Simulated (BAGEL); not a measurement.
# CH4FO2Si (SMILES CO[Si](O)F): UHF/STO-3G (density fitting with qzvpp-jkfit)

What is the vertical ionisation energy of CH4FO2Si at UHF/STO-3G (density fitting with qzvpp-jkfit)? 

The results are computed with BAGEL 1.2.2.

### Step 1. The molecule

CH4FO2Si: 9 atoms, total charge 0, spin state doublet. As SMILES, `CO[Si](O)F`. Geometry: relaxed at PBE0-D4/def2-TZVP. This is one conformer, not always the lowest.

Bond lengths: C1–O2 1.414 Å, O2–Si3 1.632 Å, Si3–O4 1.632 Å, Si3–F5 1.596 Å, C1–H6 1.090 Å, C1–H7 1.094 Å, C1–H8 1.094 Å, O4–H9 0.959 Å. Some angles: C1–O2–Si3 125.8°, O2–Si3–O4 108.4°, O2–Si3–F5 110.6°, O4–Si3–F5 105.7°, O2–C1–H6 107.8°, O2–C1–H7 111.5°, O2–C1–H8 111.0°, Si3–O4–H9 117.0°, H6–C1–H7 108.7°, H6–C1–H8 108.9°.

### Step 2. The energy at UHF/STO-3G (density fitting with qzvpp-jkfit)

hf.json reads:

```json
{ "bagel": [

{
  "title": "molecule",
  "basis": "sto-3g",
  "df_basis": "qzvpp-jkfit",
  "angstrom": "true",
  "geometry": [
    { "atom": "C", "xyz": [      -1.470900,      -0.166400,       0.285600 ] },
    { "atom": "O", "xyz": [      -0.176400,      -0.422300,      -0.222400 ] },
    { "atom": "Si", "xyz": [       1.195900,       0.328500,       0.241800 ] },
    { "atom": "O", "xyz": [       2.418000,      -0.205200,      -0.698200 ] },
    { "atom": "F", "xyz": [       1.096200,       1.897800,      -0.031000 ] },
    { "atom": "H", "xyz": [      -2.157500,      -0.876500,      -0.176200 ] },
    { "atom": "H", "xyz": [      -1.508700,      -0.297900,       1.371300 ] },
    { "atom": "H", "xyz": [      -1.794400,       0.848900,       0.039900 ] },
    { "atom": "H", "xyz": [       2.486300,      -1.153200,      -0.827900 ] }
  ]
},

{
  "title": "uhf",
  "nopen": 1
},

{
  "title": "print",
  "file": "orbitals.molden",
  "orbitals": "true"
}

]}
```

Started as:

```bash
$ BAGEL_NUM_THREADS=1 BAGEL hf.json > hf.out
```

The log of the run:

```text
* using 1 threads per process

  ===============================================================
  ===============================================================

  *** Geometry ***

  { "atom" : "C", "xyz" : [     -2.779598,     -0.314450,      0.539706 ] },
  { "atom" : "O", "xyz" : [     -0.333348,     -0.798031,     -0.420275 ] },
  { "atom" : "Si", "xyz" : [      2.259923,      0.620775,      0.456936 ] },
  { "atom" : "O", "xyz" : [      4.569358,     -0.387772,     -1.319407 ] },
  { "atom" : "F", "xyz" : [      2.071518,      3.586322,     -0.058582 ] },
  { "atom" : "H", "xyz" : [     -4.077084,     -1.656345,     -0.332970 ] },
  { "atom" : "H", "xyz" : [     -2.851030,     -0.562949,      2.591381 ] },
  { "atom" : "H", "xyz" : [     -3.390925,      1.604189,      0.075400 ] },
  { "atom" : "H", "xyz" : [      4.698426,     -2.179232,     -1.564504 ] },

  Number of auxiliary basis functions:      506

  Since a DF basis is specified, we compute 2- and 3-index integrals:
    o Being stored without compression. Storage requirement is 0.004 GB

  Number of basis functions:       33
  Number of electrons      :       49

    * METHOD: MOLECULE                             0.20

  *** Open-shell HF ***

  === Nuclear Repulsion ===
   246.9269011390

      * DIIS with orbital gradients will be used.

  === UHF iteration (sto-3g) ===
      0       -570.94114276          0.03389196           0.06
      1       -571.05616801          0.00780572           0.06
      2       -571.06336069          0.00220480           0.05
      3       -571.06412236          0.00069146           0.05
      4       -571.06432712          0.00018053           0.05
      5       -571.06434593          0.00007370           0.05
      6       -571.06435117          0.00002703           0.05
      7       -571.06435211          0.00001296           0.05
      8       -571.06435236          0.00000304           0.05
      9       -571.06435237          0.00000113           0.06
     10       -571.06435238          0.00000051           0.05
     11       -571.06435238          0.00000025           0.05
     12       -571.06435238          0.00000011           0.06
     13       -571.06435238          0.00000005           0.05
     14       -571.06435238          0.00000002           0.05
     15       -571.06435238          0.00000001           0.05
    * SCF iteration converged.

    * S^2 (UHF) is 0.7581

    * Permanent dipole moment:
           (    0.270411,     0.543595,    -0.696847) a.u.

    * METHOD: UHF                                  0.97

    * METHOD: PRINT                                0.00

  ===============================================================
```

Run time: 1.3 s. Hardware: 1 thread of Arm Neoverse V1, shared host; peak memory 0.085 GiB.

### Step 3. The singlet cation

calc.json reads:

```json
{ "bagel": [

{
  "title": "molecule",
  "basis": "sto-3g",
  "df_basis": "qzvpp-jkfit",
  "angstrom": true,
  "geometry": [
    { "atom": "C", "xyz": [   -1.470900,   -0.166400,    0.285600 ] },
    { "atom": "O", "xyz": [   -0.176400,   -0.422300,   -0.222400 ] },
    { "atom": "Si", "xyz": [    1.195900,    0.328500,    0.241800 ] },
    { "atom": "O", "xyz": [    2.418000,   -0.205200,   -0.698200 ] },
    { "atom": "F", "xyz": [    1.096200,    1.897800,   -0.031000 ] },
    { "atom": "H", "xyz": [   -2.157500,   -0.876500,   -0.176200 ] },
    { "atom": "H", "xyz": [   -1.508700,   -0.297900,    1.371300 ] },
    { "atom": "H", "xyz": [   -1.794400,    0.848900,    0.039900 ] },
    { "atom": "H", "xyz": [    2.486300,   -1.153200,   -0.827900 ] }
  ]
},
{
  "title": "hf",
  "charge": 1
},
{
  "title": "print",
  "file": "orbitals.molden",
  "orbitals": true
}

]}
```

Started as:

```bash
$ BAGEL_NUM_THREADS=1 BAGEL calc.json > calc.out
```

The log of the run:

```text
* using 1 threads per process

  ===============================================================
  ===============================================================

  *** Geometry ***

  { "atom" : "C", "xyz" : [     -2.779598,     -0.314450,      0.539706 ] },
  { "atom" : "O", "xyz" : [     -0.333348,     -0.798031,     -0.420275 ] },
  { "atom" : "Si", "xyz" : [      2.259923,      0.620775,      0.456936 ] },
  { "atom" : "O", "xyz" : [      4.569358,     -0.387772,     -1.319407 ] },
  { "atom" : "F", "xyz" : [      2.071518,      3.586322,     -0.058582 ] },
  { "atom" : "H", "xyz" : [     -4.077084,     -1.656345,     -0.332970 ] },
  { "atom" : "H", "xyz" : [     -2.851030,     -0.562949,      2.591381 ] },
  { "atom" : "H", "xyz" : [     -3.390925,      1.604189,      0.075400 ] },
  { "atom" : "H", "xyz" : [      4.698426,     -2.179232,     -1.564504 ] },

  Number of auxiliary basis functions:      506

  Since a DF basis is specified, we compute 2- and 3-index integrals:
    o Being stored without compression. Storage requirement is 0.004 GB

  Number of basis functions:       33
  Number of electrons      :       49

    * METHOD: MOLECULE                             0.20

  *** RHF ***

  === Nuclear Repulsion ===
   246.9269011390

      * DIIS with orbital gradients will be used.

  === RHF iteration (sto-3g) ===
      0       -570.72073708          0.01968745           0.03
      1       -570.86126724          0.00755698           0.03
      2       -570.87798587          0.00110426           0.03
      3       -570.87880655          0.00035754           0.03
      4       -570.87889323          0.00012635           0.03
      5       -570.87891011          0.00004326           0.03
      6       -570.87891259          0.00002254           0.03
      7       -570.87891325          0.00001021           0.03
      8       -570.87891341          0.00000312           0.03
      9       -570.87891342          0.00000113           0.03
     10       -570.87891342          0.00000053           0.03
     11       -570.87891342          0.00000021           0.02
     12       -570.87891342          0.00000008           0.02
     13       -570.87891342          0.00000004           0.02
     14       -570.87891342          0.00000002           0.02
     15       -570.87891342          0.00000001           0.03
     16       -570.87891342          0.00000000           0.02
    * SCF iteration converged.

    * Permanent dipole moment:
           (   -0.200684,     0.806405,    -1.216339) a.u.

    * METHOD: HF                                   0.56

    * METHOD: PRINT                                0.00

  ===============================================================
```

It took 0.89 s on 1 thread of Arm Neoverse V1, shared host; peak memory 0.085 GiB.

### Step 4. Summary of results

Level: UHF/STO-3G (density fitting with qzvpp-jkfit).

| quantity | value |
| --- | --- |
| doublet CH4FO2Si: total energy | -571.06435 Eh |
| doublet CH4FO2Si: dipole moment | 2.35 D |
| doublet CH4FO2Si: ⟨S²⟩ | 0.758 |
| singlet cation: total energy | -570.87891 Eh |
| singlet cation: HOMO energy | -16.43 eV |
| singlet cation: LUMO energy | -4.25 eV |
| singlet cation: HOMO–LUMO gap | 12.19 eV |
| vertical ionisation energy (to the singlet cation) | 5.046 eV |

What this shows: The vertical ionisation energy comes to 5.05 eV (116 kcal/mol). Only the singlet of the ionised species was computed; a triplet could lie lower. In a minimal basis such a difference can be off by several eV, whatever the method.
